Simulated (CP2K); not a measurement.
# GFN2-xTB run of BSiNH3F (SMILES F[SiH]1BN1)

What is the vertical ionisation energy of BSiNH3F at GFN2-xTB? 

The results are computed with CP2K 2026.2.

1 further run of the same task is left out (set aside as unsound or not needed).

## Step 1: The molecule

The species is BSiNH3F (7 atoms), meant as a singlet with charge 0. SMILES: `F[SiH]1BN1`. The coordinates come from a GFN2-xTB relaxation.

Bond lengths: F1–Si2 1.628 Å, Si2–B3 1.896 Å, Si2–N4 1.782 Å, B3–N4 1.375 Å, Si2–H5 1.451 Å, B3–H6 1.160 Å, N4–H7 1.007 Å. Some angles: F1–Si2–B3 121.3°, F1–Si2–N4 109.8°, B3–Si2–N4 43.8°, Si2–B3–N4 63.7°, Si2–N4–B3 72.5°, F1–Si2–H5 100.7°, B3–Si2–H5 135.2°, N4–Si2–H5 110.6°, Si2–B3–H6 159.6°, N4–B3–H6 136.7°.

## Step 2: Energy and forces at GFN2-xTB

File mol.inp:

```
&global
 project mol
 run_type ENERGY_FORCE
 print_level MEDIUM
&end global
&force_eval
 method QS
 &dft
  charge 0
  multiplicity 1
  # Quickstep
  &qs
   method XTB
   eps_default 1.0E-10
   &xtb
    gfn_type TBLITE
    &tblite
     method GFN2
    &end tblite
    check_atomic_charges F
   &end xtb
  &end qs
  # no periodic images
  &poisson
   periodic NONE
   poisson_solver ANALYTIC
  &end poisson
  &scf
   scf_guess ATOMIC
   eps_scf 1.0E-06
   max_scf 150
   added_mos 4
   &diagonalization
    algorithm STANDARD
   &end diagonalization
   &mixing
    method DIRECT_P_MIXING
    alpha 0.4
   &end mixing
   &smear ON
    method FERMI_DIRAC
    electronic_temperature [K] 300
   &end smear
  &end scf
  # extra output
  &print
   &moments
    periodic F
    reference COM
    max_moment 1
   &end moments
   &mo ON
    energies T
    occupation_numbers T
    ndigits 6
    &each
     qs_scf 0
    &end each
    add_last NUMERIC
   &end mo
   &hirshfeld OFF
   &end hirshfeld
  &end print
 &end dft
 &subsys
  # vacuum box
  &cell
   abc [angstrom] 15.1 14.4 15.8
   periodic NONE
  &end cell
  &coord
   UNIT bohr
   F     -2.4210226    -3.0727325    -1.2392068
   Si    -1.6686849    -0.1305234    -0.7471599
   B      0.3878663     0.8252623     2.0262588
   N      1.6338572     0.1138371    -0.1390083
   H     -2.2844332     0.9668028    -3.1832626
   H      0.9425387     1.4579804     4.0495319
   H      3.4098974    -0.1606456    -0.7671532
  &end coord
  &topology
   &center_coordinates
   &end center_coordinates
  &end topology
 &end subsys
 # extra output
 &print
  &forces ON
  &end forces
 &end print
&end force_eval
```

Run with:

```bash
OMP_NUM_THREADS=1 cp2k.psmp -i mol.inp > mol.out 2>&1
```

The program printed:

```text
CP2K| version string:                                       CP2K version 2026.2
[...]
 GLOBAL| Method name                                                        CP2K
[...]
 GLOBAL| Run type                                                   ENERGY_FORCE
[...]
                             - Atoms:                                          7
[...]
                             - Spherical basis functions:                     24
[...]
 Number of electrons:                                                         22
[...]
  *** SCF run converged in    18 steps ***
[...]
  Fermi energy:                                                -0.24842601504837
[...]
 TB_DIPOLE| Moment [Debye]         -0.27783018       1.91295047       0.62298934
 TB_DIPOLE| Derivative [a.u.]       0.00000000       0.00000000       0.00000000
[...]
 ENERGY| Total FORCE_EVAL ( QS ) energy [hartree]            -12.194785260091864
 FORCES| Atomic forces [hartree/bohr]
 FORCES|   Atom     x               y               z               |f|
 FORCES|      1  3.02574555E-05 -4.94742996E-05  1.57118944E-05   6.00839709E-05
 FORCES|      2  9.60023125E-05  6.34724584E-05  2.83292484E-05   1.18523176E-04
 FORCES|      3 -7.54854316E-07  4.46900335E-05  6.32681329E-05   7.74637046E-05
 FORCES|      4 -1.92021297E-04 -1.80711639E-04  2.46164540E-07   2.63683400E-04
 FORCES|      5 -1.47057131E-05  5.24678555E-05 -4.72130271E-05   7.20985699E-05
 FORCES|      6 -1.08502630E-05  1.05659235E-05 -2.62011910E-06   1.53698396E-05
 FORCES|      7  9.20723595E-05  5.89896679E-05 -5.77222940E-05   1.23648548E-04
 FORCES| Sum    -1.02308028E-16  1.05818132E-16 -1.19689144E-16
 FORCES| Total atomic force                                       1.89710044E-16
[...]
```

Run time: 0.47 s. Hardware: 1 thread of Arm Neoverse N1, shared host; peak memory 0.14 GiB.

## Step 3: The doublet cation at the same level

File molecule.inp:

```
&global
  project molecule
  run_type ENERGY_FORCE
  print_level MEDIUM
&end global

&force_eval
  method QUICKSTEP
  &dft
    charge 1
    multiplicity 2
    uks T
    &qs
      method XTB
      eps_default 1.0E-10
      &xtb
        gfn_type TBLITE
        &tblite
          method GFN2
        &end tblite
        check_atomic_charges F
      &end xtb
    &end qs
    &poisson
      periodic NONE
      poisson_solver ANALYTIC
    &end poisson
    &scf
      scf_guess ATOMIC
      eps_scf 1.0E-06
      max_scf 150
      added_mos 2
      &diagonalization
        algorithm STANDARD
      &end diagonalization
      &mixing
        method DIRECT_P_MIXING
        alpha 0.4
      &end mixing
    &end scf
    &print
      &moments
        periodic F
        reference COM
        max_moment 1
      &end moments
      &mo ON
        energies T
        occupation_numbers T
        ndigits 6
        &each
          qs_scf 0
        &end each
        add_last NUMERIC
      &end mo
      &hirshfeld OFF
      &end hirshfeld
    &end print
  &end dft
  &subsys
    &cell
      abc [angstrom] 15.1 14.4 15.8
      periodic NONE
    &end cell
    &coord
      UNIT bohr
      F     -2.4210226    -3.0727325    -1.2392068
      Si    -1.6686849    -0.1305234    -0.7471599
      B      0.3878663     0.8252623     2.0262588
      N      1.6338572     0.1138371    -0.1390083
      H     -2.2844332     0.9668028    -3.1832626
      H      0.9425387     1.4579804     4.0495319
      H      3.4098974    -0.1606456    -0.7671532
    &end coord
    &topology
      &center_coordinates
      &end center_coordinates
    &end topology
  &end subsys
  &print
    &forces ON
    &end forces
  &end print
&end force_eval
```

Run with:

```bash
OMP_NUM_THREADS=1 cp2k.psmp -i molecule.inp -o molecule.out
```

The program printed:

```text
CP2K| version string:                                       CP2K version 2026.2
[...]
 GLOBAL| Method name                                                        CP2K
[...]
 GLOBAL| Run type                                                   ENERGY_FORCE
[...]
                             - Atoms:                                          7
[...]
                             - Spherical basis functions:                     24
[...]
 Number of electrons:                                                         11
[...]
  *** SCF run converged in    20 steps ***
[...]
  Fermi energy:                                                -0.61253735057000
[...]
 TB_DIPOLE| Moment [Debye]          1.47921924       3.71363050       1.05406284
 TB_DIPOLE| Derivative [a.u.]       0.00000000       0.00000000       0.00000000
[...]
 ENERGY| Total FORCE_EVAL ( QS ) energy [hartree]            -11.713486724302870
 FORCES| Atomic forces [hartree/bohr]
 FORCES|   Atom     x               y               z               |f|
 FORCES|      1  3.85801388E-03  2.13469067E-02  9.80559674E-03   2.38059746E-02
 FORCES|      2 -1.86527830E-02 -3.71974988E-02 -5.15961948E-02   6.62853494E-02
 FORCES|      3  4.98375284E-02  1.24344552E-03  4.42569633E-03   5.00490977E-02
 FORCES|      4 -1.71763475E-02  1.16214277E-02  3.67838030E-02   4.22271554E-02
 FORCES|      5 -7.06011356E-03  5.14209086E-03  4.87853415E-03   1.00043189E-02
 FORCES|      6 -9.34293292E-03  4.93888093E-04  3.49991849E-05   9.35604329E-03
 FORCES|      7 -1.46336524E-03 -2.65026014E-03 -4.33243456E-03   5.28538606E-03
 FORCES| Sum    -9.62771529E-17 -9.71445147E-17  1.02348685E-16
 FORCES| Total atomic force                                       1.70826228E-16
[...]
```

Wall time 0.51 s (1 thread of Arm Neoverse N1, shared host); peak memory 0.14 GiB.

## Step 4: Summary of results

At GFN2-xTB:

| quantity | value |
| --- | --- |
| singlet BSiNH3F: total energy | -12.19479 Eh |
| singlet BSiNH3F: dipole moment (from atomic charges alone) | 2.03 D |
| singlet BSiNH3F: HOMO energy | -9.69 eV |
| singlet BSiNH3F: LUMO energy | -5.86 eV |
| singlet BSiNH3F: HOMO–LUMO gap | 3.82 eV |
| singlet BSiNH3F: largest force on an atom | 0.014 eV/Å |
| doublet cation: total energy | -11.71349 Eh |
| doublet cation: HOMO energy (highest over α and β) | -16.81 eV |
| doublet cation: LUMO energy (lowest over α and β) | -16.53 eV |
| doublet cation: largest force on an atom | 3.409 eV/Å |
| vertical ionisation energy (to the doublet cation) | 13.097 eV |

The vertical ionisation energy comes to 13.10 eV (1264 kJ/mol). xTB total energies overstate such differences by several eV unless an empirical shift is taken off; none is applied here. The dipole (singlet BSiNH3F) comes from point charges on the atoms alone, without atomic dipoles, so it is partial.
